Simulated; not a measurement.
# Cs4C: what a guessed cell relaxes into, part 3 of 3

Where does this trial cell of Cs4C go when cell and atoms are let free?

DFT PBE, scalar-relativistic, plane waves, PAW. Earlier steps stand in the parts before.

### Step 5. Relaxation repeated from the relaxed cell

Input file input.yaml:

```yaml
crystal:
  lattice:
    - [7.5899001621, 0.0, 0.0]
    - [0.0, 7.5899001621, 0.0]
    - [0.0, 0.0, 7.5899001621]
  atoms:
    - { symbol: Cs, position: [0.2295922327, 0.2295922327, 0.2295922327] }
    - { symbol: Cs, position: [0.7704077673, 0.7704077673, 0.2295922327] }
    - { symbol: Cs, position: [0.2295922327, 0.7704077673, 0.7704077673] }
    - { symbol: Cs, position: [0.7704077673, 0.2295922327, 0.7704077673] }
    - { symbol: C, position: [0.0, 0.0, 0.0], spin: 1.87 }
basis:
  ecutwfc: 420
kpoints:
  mp_grid: { grid: [6, 6, 6] }
hamiltonian:
  xc: pbe
scf:
  occupations: { method: gaussian, width: 0.1 }
output:
  forces: true
  stress: true
  eigenvalues: true
  populations: true
magnetization:
  spin_polarized: true
relax:
  adjacent_minimum: "off"
  f_tol: 0.01
  max_steps: 80
  cell: { stress_tol: 0.05 }
```

The run is started by

```bash
$ dft run input.yaml --threads 1 --pin off --max-ram 2048MiB --backend cpu --events-out ev --progress --plain --runs-dir out
```

The program printed:

```text
Warning: RAYON_NUM_THREADS=1 ignored (pool sized by the plan → 1); use --threads N
Engine: dft, aarch64-unknown-linux-gnu
Pseudopotentials: kind: paw
Pseudopotential: Cs, paw, valence charge 9, recommended cutoff 420 eV (normal), Cs.paw
Pseudopotential: C, paw, valence charge 4, recommended cutoff 420 eV (normal), C.paw
Functional definition: PBE
  parameter kappa = 0.804
  parameter beta = 0.06672455060314922
  exchange = pbe_x(kappa = kappa, mu = beta*pi^2/3)
  correlation = pbe_c(beta = beta)
Crystal: 5 atoms, lattice volume = 437.228 Å³
Basis set: ecut = 420 eV, 8409 PW (Γ), exchange–correlation on 108×108×108 points (8 copies of the dense FFT grid, shifted against one another)
Bands: 26, of which v1, the nominal top of the filled ones, is band 20 counted from 1 (19 counted from 0)
Symmetry: 24 space group operations
Space group: P-43m (ITA 215), of the structure as read, at distance tolerance 7.6e-5 Å
Magnetic group: BNS 215.70 (UNI 1572), of the structure as read, at distance tolerance 7.6e-5 Å
k-points: 20 of 216 (time reversal used)
Non-local potential: Cs, projectors of the file, l = 0: 3, l = 1: 2, l = 2: 2, l = 3: 2
Non-local potential: C, projectors of the file, l = 0: 2, l = 1: 2, l = 2: 1
PAW form: soft (Blöchl's): semilocal exchange-correlation on the pseudo side does not see the compensation charge
PAW one-centre angular grid: Cs, 194 points (default); XC on 64 Gauss nodes
PAW one-centre angular grid: C, 110 points (default); XC on 64 Gauss nodes
Initial density: superposition of atomic densities (chi_scale 0.1, normalization cell, long waves kept (reshape's long-wave potential 0.06 eV rms))
Starting moments: Σ|m| = 1.87 μB on 1 of 5 sites
Initial wavefunctions: pseudopotential atomic-orbital guess
Functional: x = pbe(κ = 0.804, μ = 0.2195149727645171), c = pbe(β = 0.06672455060314922)
SCF iter   1: F=—  HF=-22930.053875 eV  |F-HF|=—  |Δ(HF+E_count)|=         —  Δρ=1.32e-2 (↑6.07e-3 ↓1.32e-2)  dr2=6.51e0  dr2_m=8.63e-2  M=0.858 μB ∫|m|=1.733 μB  β_m=0.30  ethr=3.10e-3  ⟨swp⟩=8.3  Hψ=5153  notcnv=0
preconditioner: auto → Kerker (q_TF=auto, 1.831 Å⁻¹)  [metal: Δε(μ)=0.011 eV  Ē_g=2.141 eV  σ=0.100 eV  W_gap=0.06  n_scr=32 (ndim 8)  ℏωp=4.3 eV  f_vac=0.000  D(μ)=9.27/eV (n_scr^D=56)]
spin=Collinear: Kerker preconditioning applied to the charge; magnetization (m = ρ↑ − ρ↓) channel mixes plain (no charge-response kernel on spin).
SCF iter   2: F=—  HF=-22929.594908 eV  |F-HF|=—  |Δ(HF+E_count)|=   4.59e-1  Δρ=4.83e-3 (↑4.83e-3 ↓2.97e-3)  dr2=3.16e-1  dr2_m=1.20e-2  M=1.528 μB ∫|m|=2.330 μB  β_m=1.00  ethr=3.10e-3  ⟨swp⟩=2.5  Hψ=1722  notcnv=0  defer=13
SCF iter   3: F=—  HF=-22929.598076 eV  |F-HF|=—  |Δ(HF+E_count)|=   3.17e-3  Δρ=2.82e-3 (↑2.82e-3 ↓2.18e-3)  dr2=1.98e-1  dr2_m=1.92e-3  M=1.436 μB ∫|m|=2.500 μB  β_m=1.00  ethr=7.89e-4  ⟨swp⟩=2.0  Hψ=1319  notcnv=0  defer=33
SCF iter   4: F=—  HF=-22929.577676 eV  |F-HF|=—  |Δ(HF+E_count)|=   2.04e-2  Δρ=2.04e-3 (↑2.04e-3 ↓5.95e-4)  dr2=9.08e-2  dr2_m=2.61e-3  M=1.432 μB ∫|m|=2.590 μB  β_m=1.00  ethr=4.96e-4  ⟨swp⟩=2.1  Hψ=1358  notcnv=0  defer=33
SCF iter   5: F=—  HF=-22929.577000 eV  |F-HF|=—  |Δ(HF+E_count)|=   6.77e-4  Δρ=1.10e-3 (↑1.10e-3 ↓1.05e-3)  dr2=4.57e-3  dr2_m=3.73e-3  M=1.524 μB ∫|m|=2.711 μB  β_m=1.00  ethr=2.27e-4  ⟨swp⟩=1.6  Hψ=1079  notcnv=0  defer=33
SCF iter   6: F=—  HF=-22929.586500 eV  |F-HF|=—  |Δ(HF+E_count)|=   9.50e-3  Δρ=1.06e-3 (↑2.04e-4 ↓1.06e-3)  dr2=2.20e-2  dr2_m=9.33e-4  M=1.590 μB ∫|m|=2.797 μB  β_m=1.00  ethr=1.14e-5  ⟨swp⟩=2.5  Hψ=1890  notcnv=0  defer=33
SCF iter   7: F=—  HF=-22929.587178 eV  |F-HF|=—  |Δ(HF+E_count)|=   6.77e-4  Δρ=4.99e-4 (↑1.63e-4 ↓4.99e-4)  dr2=8.89e-3  dr2_m=2.24e-4  M=1.599 μB ∫|m|=2.818 μB  β_m=1.00  ethr=1.14e-5  ⟨swp⟩=2.1  Hψ=1384  notcnv=0  defer=32
SCF iter   8: F=—  HF=-22929.587420 eV  |F-HF|=—  |Δ(HF+E_count)|=   2.42e-4  Δρ=2.48e-4 (↑1.86e-4 ↓2.48e-4)  dr2=2.39e-3  dr2_m=3.14e-5  M=1.559 μB ∫|m|=2.802 μB  β_m=0.30  ethr=1.14e-5  ⟨swp⟩=2.1  Hψ=1321  notcnv=0  defer=33
Mixer restart at iter 8: flushing history
spin-set hold released at iteration 8 (site moments contracting): the magnetisation degrees of freedom join the quasi-Newton model from the next iteration; the mixer history was flushed
SCF iter   9: F=—  HF=-22929.588047 eV  |F-HF|=—  |Δ(HF+E_count)|=   6.27e-4  Δρ=1.24e-4 (↑9.71e-5 ↓1.24e-4)  dr2=7.11e-4  dr2_m=8.10e-6  M=1.564 μB ∫|m|=2.808 μB  β_m=0.48  ethr=5.98e-6  ⟨swp⟩=1.7  Hψ=1062  notcnv=0  defer=33
SCF iter  10: F=—  HF=-22929.588730 eV  |F-HF|=—  |Δ(HF+E_count)|=   6.83e-4  Δρ=8.49e-5 (↑6.93e-5 ↓8.49e-5)  dr2=4.08e-4  dr2_m=2.28e-6  M=1.560 μB ∫|m|=2.809 μB  β_m=0.58  ethr=1.78e-6  ⟨swp⟩=1.4  Hψ=1034  notcnv=0  defer=33
SCF iter  11: F=—  HF=-22929.588820 eV  |F-HF|=—  |Δ(HF+E_count)|=   9.01e-5  Δρ=3.13e-5 (↑3.13e-5 ↓2.75e-5)  dr2=6.55e-5  dr2_m=6.97e-8  M=1.558 μB ∫|m|=2.813 μB  β_m=0.79  ethr=1.02e-6  ⟨swp⟩=2.0  Hψ=1171  notcnv=0  defer=33
SCF iter  12: F=—  HF=-22929.588996 eV  |F-HF|=—  |Δ(HF+E_count)|=   1.76e-4  Δρ=8.74e-6 (↑8.74e-6 ↓7.91e-6)  dr2=3.62e-6  dr2_m=4.39e-8  M=1.555 μB ∫|m|=2.814 μB  β_m=0.89  ethr=1.64e-7  ⟨swp⟩=2.0  Hψ=1665  notcnv=0  defer=38
SCF iter  13: F=—  HF=-22929.588998 eV  |F-HF|=—  |Δ(HF+E_count)|=   1.37e-6  Δρ=5.41e-6 (↑5.41e-6 ↓3.51e-6)  dr2=1.78e-6  dr2_m=1.40e-8  M=1.555 μB ∫|m|=2.814 μB  β_m=0.95  ethr=9.04e-9  ⟨swp⟩=2.2  Hψ=1332  notcnv=0  defer=38
SCF iter  14: F=—  HF=-22929.588998 eV  |F-HF|=—  |Δ(HF+E_count)|=   2.97e-7  Δρ=2.41e-6 (↑2.41e-6 ↓1.90e-6)  dr2=2.92e-7  dr2_m=7.93e-10  M=1.554 μB ∫|m|=2.814 μB  β_m=0.97  ethr=4.46e-9  ⟨swp⟩=2.5  Hψ=1433  notcnv=0  defer=38
SCF iter  15: F=-22929.588998 eV  HF=-22929.588998 eV  |F-HF|=1.80e-8  |Δ(HF+E_count)|=   8.45e-8  Δρ=5.54e-7 (↑5.54e-7 ↓5.40e-7)  dr2=1.48e-8  dr2_m=2.70e-10  M=1.554 μB ∫|m|=2.813 μB  ethr=2.50e-10  ⟨swp⟩=11.2  Hψ=4776  notcnv=0
SCF 1 converged in 15 iterations: F = -22929.588998 eV  dr2 = 1.48e-8
relax step   1: F+E_penalty+E_count = -22929.58899805 eV  Δ(F+E_penalty+E_count) = +0.000e0 eV  max|allowed force component| = 1.482e-3 eV/Å  Δτ_max = 0.0000 Å  P = +0.009 GPa  Ω = 437.228 Å³  (15 SCF iters, dr2 threshold 1.00e-7 eV, accepted)
Initial density: handed on by an earlier stage of this run
Starting moments: Σ|m| = 1.87 μB on 1 of 5 sites; this step starts from the density that it was given
Initial wavefunctions: pseudopotential atomic-orbital guess (no wavefunctions were taken with the density)
iter 1 solved again at ethr=3.14e-7 eV; its pass at ethr=3.10e-3 eV (dr2=1.26e-4 eV) is discarded
SCF iter   1: F=—  HF=-22929.588856 eV  |F-HF|=—  |Δ(HF+E_count)|=         —  Δρ=8.13e-7 (↑8.13e-7 ↓6.94e-7)  dr2=3.25e-8  dr2_m=2.32e-10  M=1.554 μB ∫|m|=2.813 μB  β_m=0.30  ethr=3.14e-7  ⟨swp⟩=4.5  Hψ=8763  notcnv=0
eigensolver tolerance schedule: the retry pair's looser diagonalisation over-reported the residual by 3862.81 of it (diagonalisation noise at 0.64 of the residual, at the tolerance the schedule requests for it); recorded, not acted on — ethr = c·dr2/N_el stays at c = 1.0e-1
preconditioner: auto → Kerker (q_TF=auto, 1.831 Å⁻¹)  [metal: Δε(μ)=0.033 eV  Ē_g=1.837 eV  σ=0.100 eV  W_gap=0.18  n_scr=32 (ndim 8)  ℏωp=4.3 eV  f_vac=0.000  D(μ)=5.12/eV (n_scr^D=26)]
spin=Collinear: Kerker preconditioning applied to the charge; magnetization (m = ρ↑ − ρ↓) channel mixes plain (no charge-response kernel on spin).
SCF iter   2: F=—  HF=-22929.588998 eV  |F-HF|=—  |Δ(HF+E_count)|=   1.42e-4  Δρ=7.86e-7 (↑7.86e-7 ↓5.29e-7)  dr2=1.96e-8  dr2_m=2.50e-10  M=1.554 μB ∫|m|=2.813 μB  β_m=0.30  ethr=8.13e-11  ⟨swp⟩=3.5  Hψ=2304  notcnv=0
SCF iter   3: F=—  HF=-22929.588998 eV  |F-HF|=—  |Δ(HF+E_count)|=   3.37e-9  Δρ=5.30e-7 (↑5.30e-7 ↓3.85e-7)  dr2=1.00e-8  dr2_m=2.23e-10  M=1.554 μB ∫|m|=2.813 μB  β_m=0.65  ethr=4.89e-11  ⟨swp⟩=1.4  Hψ=1066  notcnv=0
SCF iter   4: F=—  HF=-22929.588998 eV  |F-HF|=—  |Δ(HF+E_count)|=   2.85e-8  Δρ=1.31e-6 (↑1.17e-6 ↓1.31e-6)  dr2=8.80e-8  dr2_m=3.64e-10  M=1.554 μB ∫|m|=2.813 μB  β_m=0.76  ethr=2.51e-11  ⟨swp⟩=2.9  Hψ=1775  notcnv=0  recentre
SCF iter   5: F=—  HF=-22929.588998 eV  |F-HF|=—  |Δ(HF+E_count)|=   9.51e-9  Δρ=3.99e-7 (↑3.99e-7 ↓2.69e-7)  dr2=7.52e-9  dr2_m=5.78e-11  M=1.554 μB ∫|m|=2.813 μB  β_m=0.68  ethr=2.51e-11  ⟨swp⟩=2.0  Hψ=1232  notcnv=0
SCF iter   6: F=—  HF=-22929.588998 eV  |F-HF|=—  |Δ(HF+E_count)|=   1.09e-9  Δρ=4.38e-7 (↑4.38e-7 ↓1.75e-7)  dr2=5.01e-9  dr2_m=1.09e-10  M=1.554 μB ∫|m|=2.813 μB  β_m=0.61  ethr=1.88e-11  ⟨swp⟩=2.0  Hψ=1167  notcnv=0
SCF iter   7: F=—  HF=-22929.588998 eV  |F-HF|=—  |Δ(HF+E_count)|=  1.35e-10  Δρ=2.89e-7 (↑2.89e-7 ↓9.00e-8)  dr2=1.68e-9  dr2_m=5.56e-11  M=1.554 μB ∫|m|=2.813 μB  β_m=0.80  ethr=1.25e-11  ⟨swp⟩=1.5  Hψ=1068  notcnv=0
SCF iter   8: F=-22929.588998 eV  HF=-22929.588998 eV  |F-HF|=1.82e-11  |Δ(HF+E_count)|=  2.18e-11  Δρ=6.17e-8 (↑6.17e-8 ↓1.76e-8)  dr2=4.16e-11  dr2_m=4.29e-12  M=1.554 μB ∫|m|=2.813 μB  ethr=1.00e-12  ⟨swp⟩=3.9  Hψ=4099  notcnv=0
SCF 2 converged in 8 iterations: F = -22929.588998 eV  dr2 = 4.16e-11
relax step   2: F+E_penalty+E_count = -22929.58899807 eV  Δ(F+E_penalty+E_count) = -1.299e-8 eV  max|allowed force component| = 1.487e-3 eV/Å  Δτ_max = 0.0000 Å  P = +0.009 GPa  Ω = 437.228 Å³  stress off target by 9.20e-3 GPa  SCF on the basis re-selected at this cell (its energy is not comparable with the rows above)  (8 SCF iters)
basis re-selected at this cell: Δ(F+E_penalty+E_count) = -1.299e-8 eV, ΔP = +0.000 GPa vs the last step (what re-selecting the basis moved, of the pressure what is left beyond the Pulay correction that the steps carried, after the strain that the cell walked since its last selection, with what the two solves' SCF thresholds leave and, on support functions, any second-order correction that the steps lacked; it is no measure of the basis error at this ecutwfc). This SCF's stress stands 9.20e-3 GPa from its target on what of the cell is left free (relax.cell.stress_tol is 5.00e-2 GPa) and its largest allowed force component is 1.49e-3 eV/Å (relax.f_tol is 1.00e-2 eV/Å): within both
SCF converged after 8 iterations
Magnetization: 1.5544 μB (20.7772 up, 19.2228 down)
Absolute magnetization: 2.8120 μB (∫|ρ↑−ρ↓|, with the PAW one-centre terms)
Spin contamination: 0.6395 ħ² per cell (⟨S²⟩ above its minimum at these occupations)
Per-site moments (μB) at R_I (Å): [(0.014853919941407029, 1.2450243198741744), (0.014853919941407041, 1.2450243198741742), (0.014853919941407103, 1.2450243198741742), (0.014853919941407022, 1.2450243198741742), (1.7012846694035693, 1.2450243198741742)]
Free energy (F): -22929.588998 eV
Harris-Foulkes:  -22929.588998 eV  (|F-HF|=1.82e-11)
Internal energy: -22929.563395 eV  (E = F + TS)
E sigma→0 (E₀):  -22929.576196 eV
Entropy (-TS):   -0.025603 eV (-5.121 meV/atom)
Fermi energy:    2.424447 eV
--- Per-component energies (eV) ---
  E_band       = -357.023044
  E_kinetic    = 645.882659
  E_local      = -1835.078599  (includes V_loc(G=0)·N_el)
  E_nonlocal   = 149.174478
  E_hartree    = 664.323303
  E_xc         = -739.372835
  E_vxc        = -557.384210  (∫ρ·V_xc dr)
  E_paw        = -20364.942126  (= ΣΔE_a)
  E_vpaw       = -88.263959  (= ΣTr[D̂ρ^β])
  E_aug_tail   = -0.000002  (compensation charges beyond the density's cutoff)
  E_ewald      = -1449.550273
  E_smearing   = -0.025603  (= −TS)
  E_closure    = 0.000000  (closes the sum)
  Σ components = -22929.588998   (vs F -22929.588998, Δ=0.00e0)
--- Forces (eV/Å), atoms counted from 1 ---
  atom   1  Cs     0.00148696     0.00148696     0.00148696
  atom   2  Cs    -0.00148696    -0.00148696     0.00148696
  atom   3  Cs     0.00148696    -0.00148696    -0.00148696
  atom   4  Cs    -0.00148696     0.00148696    -0.00148696
  atom   5  C     -0.00000000    -0.00000000     0.00000000
  max |Σ_I F_I| component: 1.89e-17 eV/Å
--- Stress (GPa, compression-positive) ---
        0.009202       0.000000      -0.000000
       -0.000000       0.009202      -0.000000
        0.000000      -0.000000       0.009202
  P = ⅓ Tr σ = 0.0092 GPa (0.092 kbar)
--- Band table (eV; the first three rows and the last of 40) ---
  k-point 0 ↑: bands = ["-20.9631", "-20.9464", "-20.9464", "-20.9464", "-8.5691", "-7.9182", "-7.9182", "-7.8157", "-7.8157", "-7.8157", "-7.8103", "-7.8103", "-7.8103", "-7.6885", "-7.6885", "-7.6885", "-6.1082", "0.9556", "0.9556", "0.9556", "1.3308", "3.4894", "3.4894", "3.4894", "3.7959", "3.7959"]
  k-point 1 ↑: bands = ["-20.9624", "-20.9471", "-20.9464", "-20.9464", "-8.5664", "-7.9125", "-7.9107", "-7.8242", "-7.8242", "-7.8214", "-7.8163", "-7.8007", "-7.8007", "-7.6982", "-7.6902", "-7.6902", "-6.1030", "0.9147", "0.9692", "0.9692", "1.4681", "3.2663", "3.5430", "3.5430", "3.8223", "3.8823"]
  k-point 2 ↑: bands = ["-20.9607", "-20.9487", "-20.9463", "-20.9463", "-8.5607", "-7.8983", "-7.8909", "-7.8367", "-7.8316", "-7.8316", "-7.8310", "-7.7906", "-7.7906", "-7.7184", "-7.6939", "-7.6939", "-6.0926", "0.8650", "0.9969", "0.9969", "1.7993", "2.7946", "3.6805", "3.6805", "3.8935", "4.0166"]
  k-point 19 ↓: bands = ["-20.9466", "-20.9415", "-20.9415", "-20.9415", "-8.0639", "-7.9328", "-7.9328", "-7.9328", "-7.7921", "-7.7921", "-7.7780", "-7.7780", "-7.7780", "-7.6497", "-7.6497", "-7.6497", "-4.2440", "2.3194", "2.3194", "2.3194", "3.0412", "3.0419", "3.0419", "3.0419", "3.5585", "3.5585"]
--- Relaxed structure (1 steps of the walk, 1 accepted, 1 SCFs on fresh bases) ---
  F+E_penalty+E_count = -22929.58899807 eV   max|allowed force component| = 1.487e-3 eV/Å   (the final SCF, on the basis selected at the relaxed cell)
  cell:  # Å, volume = 437.2282 Å³
    - [7.5899001621, 0.0, 0.0]
    - [0.0, 7.5899001621, 0.0]
    - [0.0, 0.0, 7.5899001621]
  atoms:
    - { symbol: Cs, position: [0.2295922327, 0.2295922327, 0.2295922327] }
    - { symbol: Cs, position: [0.7704077673, 0.7704077673, 0.2295922327] }
    - { symbol: Cs, position: [0.2295922327, 0.7704077673, 0.7704077673] }
    - { symbol: Cs, position: [0.7704077673, 0.2295922327, 0.7704077673] }
    - { symbol: C, position: [0.0, 0.0, 0.0] }
--- Löwdin populations: 5 sites ---
  site symbol       q [e]    m [muB]
     0     Cs      8.6490    -0.1727
     1     Cs      8.6490    -0.1727
     2     Cs      8.6490    -0.1727
     3     Cs      8.6490    -0.1727
     4      C      5.0681     2.1988
  spilling = 0.008401 (of n_electrons = 40.000000)
```

Wall time 3.7 min (1 thread of Arm Neoverse N1, shared host); peak memory 0.8 GiB.

Relaxation path:

| step | energy from step 1 (eV/cell) | largest force component (eV/Å) | pressure (GPa) | volume (Å³) |
| --- | --- | --- | --- | --- |
| 1 | 0.0000 | 0.0015 | 0.01 | 437.23 |
| 2 | 0.0000 | 0.0015 | 0.01 | 437.23 |

Step 1 is the start. Step 2 repeats the geometry before it on a plane-wave basis chosen anew for that cell, so its energy need not be comparable with the rows above.

|  | before | after | change |
| --- | --- | --- | --- |
| a (Å) | 7.590 | 7.590 | 0.0 % |
| b (Å) | 7.590 | 7.590 | 0.0 % |
| c (Å) | 7.590 | 7.590 | 0.0 % |
| volume (Å³/atom) | 87.45 | 87.45 | 0.0 % |
| shortest distance (Å) | 3.018 | 3.018 | 0.0 % |
| space group (0.01 Å) | P-43m | P-43m | same |

The run keeps the 24 symmetry operations of the start, so it could not have lowered the symmetry.

By site:

| atom | moment in the atom's sphere (μB) | Löwdin electrons |
| --- | --- | --- |
| Cs1 | 0.01 | 8.65 |
| Cs2 | 0.01 | 8.65 |
| Cs3 | 0.01 | 8.65 |
| Cs4 | 0.01 | 8.65 |
| C5 | 1.70 | 5.07 |

The Löwdin counts miss 0.34 of the 40 electrons, which the atomic orbitals do not span, so they are no charges.

### Step 6. Summary of results

The summary covers parts 1 to 3. Changes of volume or cell count from the first structure of part 1.

| quantity | value |
| --- | --- |
| symmetry at the end (tolerance 0.05 Å) | space group P-43m (No. 215) |
| conventional cell | a = 7.590 Å, b = 7.590 Å, c = 7.590 Å, α = 90.00°, β = 90.00°, γ = 90.00° |
| volume | 87.45 Å³/atom |
| energy over the elements | +0.88 eV/atom |
| gap on the mesh | none (metal) |
| total moment | 1.55 μB/cell |

**Reading.** The space group P-43m (No. 215) is kept, and the volume per atom grows by 80.5 % from the first guess. With a positive formation energy it can't be a ground state. No finished test with a distortion of lower symmetry is shown, so the end may be a saddle point. Other magnetic orders were not searched.
